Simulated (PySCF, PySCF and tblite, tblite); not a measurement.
# C₅H₇NOSe: a path driven as rotation about a bond, and NMR exchange

How fast is rotation about a bond in C₅H₇NOSe (`C#CC(=[Se])N(C)OC`), and when do the exchanging lines merge?

Programs: PySCF 2.14.0 with density-fitted response routines of our own, and tblite 0.8.0. All values are computed, except where a source is named. Atoms count from 0 throughout.

## 1. The starting structure

15 atoms, charge 0, multiplicity 1; geometry from: force field or distance geometry start.

Bonds of the start (Å): C0–C1 1.22, C0–H8 1.07, C1–C2 1.44, C2–N4 1.45, C2–Se3 1.85, C5–H10 1.11, C5–H11 1.13, C5–H9 1.12, C7–H12 1.12, C7–H13 1.11, C7–H14 1.12, N4–C5 1.43, N4–O6 1.36, O6–C7 1.37.

## 2. GFN2-xTB relaxation, start minimum

What the job is given:

```
{"job": {"xc": "GFN2-xTB", "basis": "xTB", "kind": "relax"}, "charge": 0, "multiplicity": 1}
C      3.279400     0.937200     0.347500
C      2.360500     0.192000     0.056600
C      1.300000    -0.717300    -0.291000
Se     1.644200    -2.347300    -1.088700
N     -0.035000    -0.230600     0.013200
C     -0.922100    -1.025400     0.800400
O     -0.338700     0.986400    -0.515900
C     -1.695900     1.054700    -0.708100
H      4.082900     1.600200     0.581700
H     -1.892800    -1.094400     0.255700
H     -1.135000    -0.503900     1.754700
H     -0.509100    -2.053800     1.012300
H     -2.216900     0.922300     0.275600
H     -2.021700     0.225000    -1.364500
H     -1.904100     2.062800    -1.151300
```

Started as:

```bash
OMP_NUM_THREADS=1 python ens_run.py task.json out
```

The driver reads the study from task.json and runs its stages one after another.

The log of the run:

```text
step      E/eV     max force
  0    -660.34143    5.438
  1    -660.73101    1.081
  2    -660.80926    1.673
  3    -660.85377    2.540
  4    -660.91543    0.526
  5    -660.94612    0.569
  6    -660.99882    0.824
  7    -661.05174    0.907
  8    -661.11164    0.793
  9    -661.16155    0.648
 10    -661.22271    0.636
 11    -661.25527    0.486
 12    -661.27522    0.327
 13    -661.28590    0.231
 14    -661.29436    0.282
 15    -661.30223    0.263
 16    -661.31025    0.224
 17    -661.31785    0.242
 18    -661.32750    0.298
 19    -661.34146    0.466
 20    -661.35749    0.473
 21    -661.37103    0.306
 22    -661.38211    0.335
 23    -661.39227    0.320
 24    -661.40463    0.401
 25    -661.42099    0.415
 26    -661.43639    0.353
 27    -661.44981    0.364
 28    -661.46277    0.365
 29    -661.48341    0.486
 30    -661.50458    0.411
 31    -661.52352    0.396
 32    -661.53065    0.547
 33    -661.54201    0.389
 34    -661.54978    0.245
 35    -661.57145    0.345
 36    -661.58285    0.471
 37    -661.59461    0.327
 38    -661.60352    0.236
 39    -661.61323    0.242
 40    -661.62167    0.247
 41    -661.62824    0.885
 42    -661.63646    0.198
 43    -661.64189    0.163
 44    -661.64850    0.164
 45    -661.65071    0.146
 46    -661.65306    0.156
 47    -661.65481    0.117
 48    -661.65719    0.125
 49    -661.65896    0.148
 50    -661.66026    0.117
 51    -661.66130    0.074
 52    -661.66235    0.060
 53    -661.66311    0.058
 54    -661.66351    0.061
 55    -661.66397    0.063
 56    -661.66452    0.068
 57    -661.66522    0.076
 58    -661.66593    0.082
 59    -661.66663    0.092
 60    -661.66746    0.097
 61    -661.66877    0.100
 62    -661.67079    0.138
 63    -661.67336    0.144
 64    -661.67603    0.126
 65    -661.67817    0.105
 66    -661.67952    0.158
 67    -661.68104    0.112
 68    -661.68312    0.122
 69    -661.68614    0.151
 70    -661.68703    0.125
 71    -661.68876    0.142
 72    -661.69127    0.200
 73    -661.69290    0.108
 74    -661.69352    0.184
 75    -661.69530    0.095
 76    -661.69688    0.094
 77    -661.69864    0.079
 78    -661.69982    0.109
 79    -661.70120    0.105
 80    -661.70278    0.086
 81    -661.70372    0.072
 82    -661.70446    0.052
 83    -661.70503    0.079
 84    -661.70546    0.067
 85    -661.70588    0.051
 86    -661.70624    0.052
 87    -661.70644    0.051
 88    -661.70671    0.046
 89    -661.70698    0.043
 90    -661.70728    0.046
 91    -661.70753    0.043
 92    -661.70771    0.030
 93    -661.70783    0.030
 94    -661.70792    0.025
 95    -661.70798    0.017
 96    -661.70802    0.014
 97    -661.70805    0.013
 98    -661.70807    0.014
 99    -661.70811    0.016
100    -661.70816    0.018
101    -661.70821    0.024
102    -661.70826    0.018
103    -661.70833    0.020
104    -661.70842    0.020
105    -661.70851    0.020
106    -661.70858    0.025
107    -661.70862    0.019
108    -661.70867    0.023
109    -661.70872    0.028
110    -661.70882    0.034
111    -661.70892    0.034
112    -661.70906    0.038
113    -661.70925    0.045
114    -661.70952    0.048
115    -661.70990    0.043
116    -661.71040    0.043
117    -661.71094    0.066
118    -661.71109    0.104
119    -661.71163    0.070
120    -661.71206    0.062
121    -661.71262    0.066
122    -661.71293    0.045
123    -661.71332    0.050
124    -661.71357    0.041
125    -661.71365    0.070
126    -661.71398    0.030
127    -661.71413    0.022
128    -661.71431    0.033
129    -661.71442    0.042
130    -661.71473    0.043
131    -661.71504    0.038
132    -661.71526    0.040
133    -661.71556    0.046
134    -661.71595    0.066
135    -661.71643    0.105
136    -661.71659    0.147
137    -661.71722    0.040
138    -661.71745    0.032
139    -661.71763    0.028
140    -661.71772    0.033
141    -661.71780    0.022
142    -661.71787    0.020
143    -661.71797    0.024
144    -661.71806    0.025
145    -661.71819    0.027
146    -661.71834    0.032
147    -661.71853    0.031
148    -661.71873    0.037
149    -661.71895    0.033
150    -661.71916    0.037
151    -661.71937    0.039
152    -661.71955    0.027
153    -661.71967    0.020
154    -661.71975    0.017
155    -661.71980    0.016
156    -661.71984    0.015
157    -661.71988    0.015
158    -661.71992    0.014
159    -661.71994    0.014
160    -661.71997    0.013
161    -661.71999    0.016
162    -661.72002    0.016
163    -661.72005    0.015
164    -661.72008    0.018
165    -661.72013    0.018
166    -661.72018    0.019
167    -661.72024    0.016
168    -661.72029    0.015
169    -661.72033    0.012
170    -661.72035    0.010
171    -661.72037    0.008
172    -661.72038    0.005
173    -661.72038    0.005
174    -661.72038    0.003
175    -661.72039    0.002
```

Gain 1.379 eV; displacement 1.05 Å root mean square.

## 3. Relaxed scan, rotation

What the job is given:

```
{"job": {"xc": "GFN2-xTB", "basis": "xTB", "coordinate": [["t", [1, 2, 4, 5], 0.25], ["t", [1, 2, 4, 6], 0.25], ["t", [3, 2, 4, 5], 0.25], ["t", [3, 2, 4, 6], 0.25]], "kind": "drive"}, "charge": 0, "multiplicity": 1}
C      2.721996     1.176245    -0.568055
C      1.936500     0.311237    -0.281621
C      1.077673    -0.760561     0.015827
Se     1.635092    -2.456103    -0.253131
N     -0.140712    -0.477200     0.480764
C     -1.108016    -1.482572     0.826378
O     -0.526374     0.848656     0.656175
C     -1.122344     1.409791    -0.502282
H      3.404914     1.935812    -0.808631
H     -1.401925    -2.056817    -0.056129
H     -1.974893    -0.987232     1.257282
H     -0.682017    -2.172212     1.557480
H     -2.035963     0.875087    -0.778895
H     -0.423608     1.411660    -1.343343
H     -1.364737     2.432198    -0.223732
```

The log of the run:

```text
point  coordinate     E/eV
  0    -75.400     -661.67091
  1    -61.100     -661.53668
  2    -46.600     -661.32961
  3    -31.100     -661.11693
  4    -15.500     -661.04275
  5      0.100     -660.97918
  6     16.100     -660.99977
  7     32.000     -661.13392
  8     47.300     -661.33526
  9     61.800     -661.51029
 10     76.200     -661.62145
 11     90.400     -661.65507
```

The highest point is number 5, 16.0 kcal/mol above the first.

## 4. Nudged elastic band, leg 1

Changed since step 3:

```diff
@@ -1,2 +1,2 @@
-{"job": {"xc": "GFN2-xTB", "basis": "xTB", "coordinate": [["t", [1, 2, 4, 5], 0.25], ["t", [1, 2, 4, 6], 0.25], ["t", [3, 2, 4, 5], 0.25], ["t", [3, 2, 4, 6], 0.25]], "kind": "drive"}, "charge": 0, "multiplicity": 1}
+{"job": {"xc": "GFN2-xTB", "basis": "xTB", "kind": "neb"}, "charge": 0, "multiplicity": 1}
 C      2.721996     1.176245    -0.568055
```

The log of the run:

```text
image   E - E0 / eV
  0       0.0000
  1       0.2404
  2       0.6147
  3       0.7468
  4       0.4981
  5       0.1428
  6       0.0608
```

The run did not converge, so its numbers are no properties of the molecule.

## 5. Saddle search, leg 1

What the job is given:

```
{"job": {"xc": "GFN2-xTB", "basis": "xTB", "kind": "saddle"}, "charge": 0, "multiplicity": 1}
C      2.851014     0.414497     0.500694
C      1.902659    -0.099479    -0.039338
C      0.776728    -0.663234    -0.643862
Se     0.837411    -1.463432    -2.227011
N     -0.489484    -0.531725    -0.009944
C     -0.555069    -1.159231     1.292203
O     -0.766148     0.878937     0.128105
C     -1.485882     1.337320    -0.989441
H      3.690714     0.852738     0.954654
H     -0.426379    -2.231178     1.145689
H     -1.541055    -0.966745     1.710297
H      0.212826    -0.789588     1.980710
H     -2.411254     0.771065    -1.123872
H     -0.885127     1.270190    -1.903938
H     -1.710953     2.379863    -0.774946
```

The log of the run:

```text
step      E/eV     max force
  0    -660.97918   0.0784
  1    -660.98095   0.0923
  2    -660.97887   0.1298
  3    -660.97705   0.0916
  4    -660.97660   0.2634
  5    -660.97818   0.0557
  6    -660.97901   0.0383
  7    -660.97925   0.0713
  8    -660.97932   0.0170
  9    -660.97946   0.0253
 10    -660.97950   0.0036
lowest wavenumbers (cm-1): -70.4 54.4 101.3 125.1 167.6 170.7
```

Point group C1; 1 imaginary mode, 70i cm⁻¹, carried by C7, C5, C0, Se3. Steps downhill from it reached both ends.

## 6. Saddle search, other pyramid

What the job is given:

```
{"job": {"xc": "GFN2-xTB", "basis": "xTB", "kind": "saddle"}, "charge": 0, "multiplicity": 1}
C      2.944155     0.268901     0.615412
C      1.990563    -0.153669     0.009254
C      0.863173    -0.624026    -0.667471
Se     0.949254    -1.351508    -2.283646
N     -0.420482    -0.479715    -0.072164
C     -1.371741     0.235348    -0.896905
O     -0.925020    -1.801669     0.204905
C     -0.813114    -2.084835     1.578565
H      3.786619     0.632182     1.126197
H     -0.978701     1.237771    -1.061184
H     -2.308678     0.300632    -0.346220
H     -1.549281    -0.252655    -1.862008
H     -1.384895    -1.371097     2.178043
H      0.232825    -2.073589     1.903203
H     -1.222369    -3.086241     1.696771
```

The log of the run:

```text
step      E/eV     max force
  0    -660.88380   0.8216
  1    -660.94814   0.3161
  2    -660.96167   0.0554
  3    -660.96198   0.0133
  4    -660.96198   0.0353
  5    -660.96199   0.0071
  6    -660.96199   0.0000
lowest wavenumbers (cm-1): -74.4 51.6 109.2 121.8 165.1 172.1
```

Point group C1; 1 imaginary mode, 74i cm⁻¹, carried by C7, C5, Se3, C0. Steps downhill from it reached both ends.

## 7. Shieldings, start: PBE0/pcSseg-1 in cyclohexane

What the job is given:

```
{"job": {"kind": "nmr", "xc": "PBE0", "basis": "pcSseg-1", "solvent": "cyclohexane", "pop": false}, "charge": 0, "multiplicity": 1}
C      2.721996     1.176245    -0.568055
C      1.936500     0.311237    -0.281621
C      1.077673    -0.760561     0.015827
Se     1.635092    -2.456103    -0.253131
N     -0.140712    -0.477200     0.480764
C     -1.108016    -1.482572     0.826378
O     -0.526374     0.848656     0.656175
C     -1.122344     1.409791    -0.502282
H      3.404914     1.935812    -0.808631
H     -1.401925    -2.056817    -0.056129
H     -1.974893    -0.987232     1.257282
H     -0.682017    -2.172212     1.557480
H     -2.035963     0.875087    -0.778895
H     -0.423608     1.411660    -1.343343
H     -1.364737     2.432198    -0.223732
```

The log of the run:

```text
coarse grid: 60840 points
cycle   1  E = -2725.0639467144  dE =  2.623e-01  |g| = 8.974e-01  |ddm| = 3.883e+00
cycle   2  E = -2724.8089235553  dE =  2.550e-01  |g| = 1.301e+00  |ddm| = 1.794e+00
cycle   3  E = -2725.1425230101  dE = -3.336e-01  |g| = 3.885e-01  |ddm| = 1.505e+00
cycle   4  E = -2725.1711801340  dE = -2.866e-02  |g| = 1.333e-01  |ddm| = 4.682e-01
cycle   5  E = -2725.1745730863  dE = -3.393e-03  |g| = 5.732e-02  |ddm| = 1.415e-01
cycle   6  E = -2725.1752527686  dE = -6.797e-04  |g| = 1.316e-02  |ddm| = 4.479e-02
cycle   7  E = -2725.1752919695  dE = -3.920e-05  |g| = 4.621e-03  |ddm| = 1.840e-02
cycle   8  E = -2725.1752969429  dE = -4.973e-06  |g| = 1.053e-03  |ddm| = 4.378e-03
final grid: 128920 points
cycle   9  E = -2725.1752415112  dE =  2.619e-07  |g| = 1.631e-03  |ddm| = 4.077e-03
cycle  10  E = -2725.1752402329  dE =  1.278e-06  |g| = 2.879e-03  |ddm| = 4.813e-03
cycle  11  E = -2725.1752420986  dE = -1.866e-06  |g| = 4.466e-04  |ddm| = 3.201e-03
cycle  12  E = -2725.1752421433  dE = -4.469e-08  |g| = 8.012e-05  |ddm| = 4.343e-04
cycle  13  E = -2725.1752421448  dE = -1.521e-09  |g| = 1.965e-05  |ddm| = 6.581e-05
cycle  14  E = -2725.1752421449  dE = -8.731e-11  |g| = 6.973e-06  |ddm| = 2.220e-05
converged SCF energy = -2725.1752421449

GIAO shielding tensors (ppm)
atom      isotropic    diamagn.    paramagn.     s11        s22        s33       span
  0 C       83.007     258.130    -175.122     24.519     46.823    177.680    153.162
  1 C      107.015     248.786    -141.771     -0.468     16.731    304.782    305.251
  2 C       -6.601     249.430    -256.031   -146.354     11.220    115.330    261.685
  3 Se     720.094    2997.451   -2277.357   -189.325    717.218   1632.388   1821.713
  4 N       17.520     326.608    -309.088   -103.679     76.315     79.923    183.602
  5 C      143.579     244.173    -100.595    122.930    132.985    174.820     51.891
  6 O      139.749     392.887    -253.138      4.010     77.129    338.108    334.098
  7 C      123.383     246.797    -123.413     88.230    100.376    181.545     93.315
  8 H       27.568      33.412      -5.844     23.664     24.215     34.825     11.162
  9 H       27.759      28.125      -0.365     23.932     25.820     33.526      9.594
 10 H       28.150      28.810      -0.659     23.644     27.601     33.205      9.561
 11 H       27.398      27.467      -0.069     22.562     26.595     33.037     10.475
 12 H       27.724      29.990      -2.266     23.816     26.198     33.156      9.340
 13 H       27.534      30.222      -2.688     23.112     27.512     31.979      8.867
 14 H       27.745      28.976      -1.230     24.463     24.761     34.013      9.550
```

Wall time 35 s (1 thread of Intel Xeon Platinum 8488C, shared host); peak memory 0.96 GiB.

Key values: HOMO -5.98 eV, LUMO -1.99 eV; dipole 5.08 D.

## 8. Shieldings, saddle of leg 1: PBE0/pcSseg-1 in cyclohexane

What the job is given:

```
{"job": {"kind": "nmr", "xc": "PBE0", "basis": "pcSseg-1", "solvent": "cyclohexane", "pop": false}, "charge": 0, "multiplicity": 1}
C      2.944155     0.268901     0.615412
C      1.990563    -0.153669     0.009254
C      0.863173    -0.624026    -0.667471
Se     0.949254    -1.351508    -2.283646
N     -0.420482    -0.479715    -0.072164
C     -0.526745    -1.075890     1.243014
O     -0.705079     0.930955     0.016737
C     -1.620607     1.304465    -0.984237
H      3.786619     0.632182     1.126197
H     -0.338978    -2.143608     1.137937
H     -1.544114    -0.921467     1.598656
H      0.180069    -0.647389     1.962661
H     -2.563895     0.761054    -0.881087
H     -1.209980     1.129470    -1.984370
H     -1.783952     2.370244    -0.836894
```

The log of the run:

```text
coarse grid: 60840 points
cycle   1  E = -2725.0635019888  dE =  1.185e-01  |g| = 8.559e-01  |ddm| = 3.971e+00
cycle   2  E = -2724.9545881259  dE =  1.089e-01  |g| = 9.968e-01  |ddm| = 1.277e+00
cycle   3  E = -2725.1139956341  dE = -1.594e-01  |g| = 3.740e-01  |ddm| = 1.022e+00
cycle   4  E = -2725.1405208092  dE = -2.653e-02  |g| = 1.182e-01  |ddm| = 3.627e-01
cycle   5  E = -2725.1432949815  dE = -2.774e-03  |g| = 4.505e-02  |ddm| = 1.325e-01
cycle   6  E = -2725.1437423035  dE = -4.473e-04  |g| = 9.821e-03  |ddm| = 3.895e-02
cycle   7  E = -2725.1437635768  dE = -2.127e-05  |g| = 1.808e-03  |ddm| = 1.291e-02
cycle   8  E = -2725.1437645036  dE = -9.268e-07  |g| = 4.328e-04  |ddm| = 3.277e-03
final grid: 128920 points
cycle   9  E = -2725.1437534746  dE =  3.267e-08  |g| = 6.603e-04  |ddm| = 2.053e-03
cycle  10  E = -2725.1437531438  dE =  3.308e-07  |g| = 1.270e-03  |ddm| = 1.937e-03
cycle  11  E = -2725.1437536015  dE = -4.577e-07  |g| = 1.247e-04  |ddm| = 1.237e-03
cycle  12  E = -2725.1437536050  dE = -3.453e-09  |g| = 2.763e-05  |ddm| = 1.205e-04
cycle  13  E = -2725.1437536052  dE = -2.046e-10  |g| = 1.298e-05  |ddm| = 4.128e-05
converged SCF energy = -2725.1437536052

GIAO shielding tensors (ppm)
atom      isotropic    diamagn.    paramagn.     s11        s22        s33       span
  0 C       85.306     256.265    -170.959     15.320     43.718    196.879    181.558
  1 C       96.030     254.105    -158.075     -1.906      3.582    286.416    288.322
  2 C      -63.447     247.055    -310.503   -265.100    -33.362    108.120    373.221
  3 Se   -1345.361    2996.921   -4342.281  -4903.735   -695.705   1563.358   6467.093
  4 N       75.531     320.548    -245.017    -32.139     65.576    193.156    225.295
  5 C      145.750     245.564     -99.814    123.327    132.748    181.175     57.848
  6 O      162.364     396.171    -233.807     28.772    104.023    354.296    325.524
  7 C      125.413     243.565    -118.152     92.288    103.060    180.892     88.604
  8 H       27.489      32.967      -5.479     22.725     24.044     35.697     12.971
  9 H       29.005      28.734       0.271     25.126     26.487     35.404     10.278
 10 H       28.339      29.398      -1.059     24.035     27.315     33.665      9.630
 11 H       28.561      29.116      -0.555     24.527     27.817     33.339      8.811
 12 H       28.014      29.297      -1.284     24.003     26.113     33.924      9.922
 13 H       27.864      29.323      -1.458     23.637     26.741     33.215      9.578
 14 H       28.026      28.452      -0.426     24.096     25.322     34.661     10.566
```

Wall time 44 s (1 thread of Intel Xeon Platinum 8488C, shared host); peak memory 0.96 GiB.

Key values: HOMO -6.39 eV, LUMO -3.24 eV; dipole 2.00 D.

The fields below are evaluated on a grid from the run's orbitals.

Frontier orbitals at PBE0/pcSseg-1, with the share of their density that lies nearest to each atom:

```csv
orbital,energy (eV),lies on
HOMO,-6.39,Se3 76 %; N4 10 %
LUMO,-3.24,Se3 40 %; C2 30 %; C0 15 %
```

ELF in a plane through or near 5 of the atoms.

Ten even steps from ' ' (0.00) to '@' (1.00):
```
                                                        
                                                        
                                                        
                                                        
              ........                                  
          ::--==++++--..            ..                  
        ==####****##**--          ::====::..            
        ##@@@@....%%%%++    ==**::==**##**::            
        ++%%%%....%%##==  ..##%%##++++==++..            
        ..--++**%%%%##::  ..**--==##==%%%%**::          
          ..--++****--    ..==##%%====@@@@@@++          
            ..::..    ----::....::..  ++@@%%::          
                    **@@@@++--..        --::            
                  ==@@@@@@**%%@@%%..                    
                  ::%%@@##**@@@@@@##                    
                      ....--@@@@@@**                    
                          ..**@@%%                      
                                                        
                                                        
                                                        
```
The map spans 12.4 Å across and 9.8 Å up, centred on the molecule. Atoms in the plane (x, y in Å): C0 (-2.8, 1.0), O6 (0.9, 0.2), C7 (2.2, 0.7), H10 (0.6, -2.3), H11 (-1.0, -1.6).

log10 of the density (e/Å³) in the same plane.

Ten even steps from ' ' (-4.0) to '@' (1.1):
```
                                                        
                                                        
                                                        
          ..::::::::::..        ..........              
        ::::----------::::..  ..::------::..            
      ::--==++++++++====--::::----==++====--::..        
    ..::==++**####****++==--======++****++==--..        
    ..--++**##%%%%####**++++++****##%%##**++--::        
    ..--++**##@@%%%%##**++++##%%%%%%@@%%##++==::        
    ..::==++**######****++**##@@@@%%######++==::..      
      ..--==++++****++++++**##%%%%##**##**++==::        
        ::----======++************++++++++==--::        
          ..::----==++######****++==--==----::..        
              ..--==**##%%######**==::::::..            
              ..::==++**########**==::..                
                ..::--==++++****++--::                  
                  ..::----========::..                  
                      ..::::::::::..                    
                          ......                        
                                                        
```
The map spans 12.4 Å across and 9.8 Å up, centred on the molecule. Atoms in the plane (x, y in Å): C0 (-2.8, 1.0), O6 (0.9, 0.2), C7 (2.2, 0.7), H10 (0.6, -2.3), H11 (-1.0, -1.6).

On the surface of density 0.002 e/bohr³ the electrostatic potential runs from -1.39 V near N4 to 1.85 V near H8.

(Continued in part 2 of 2.)
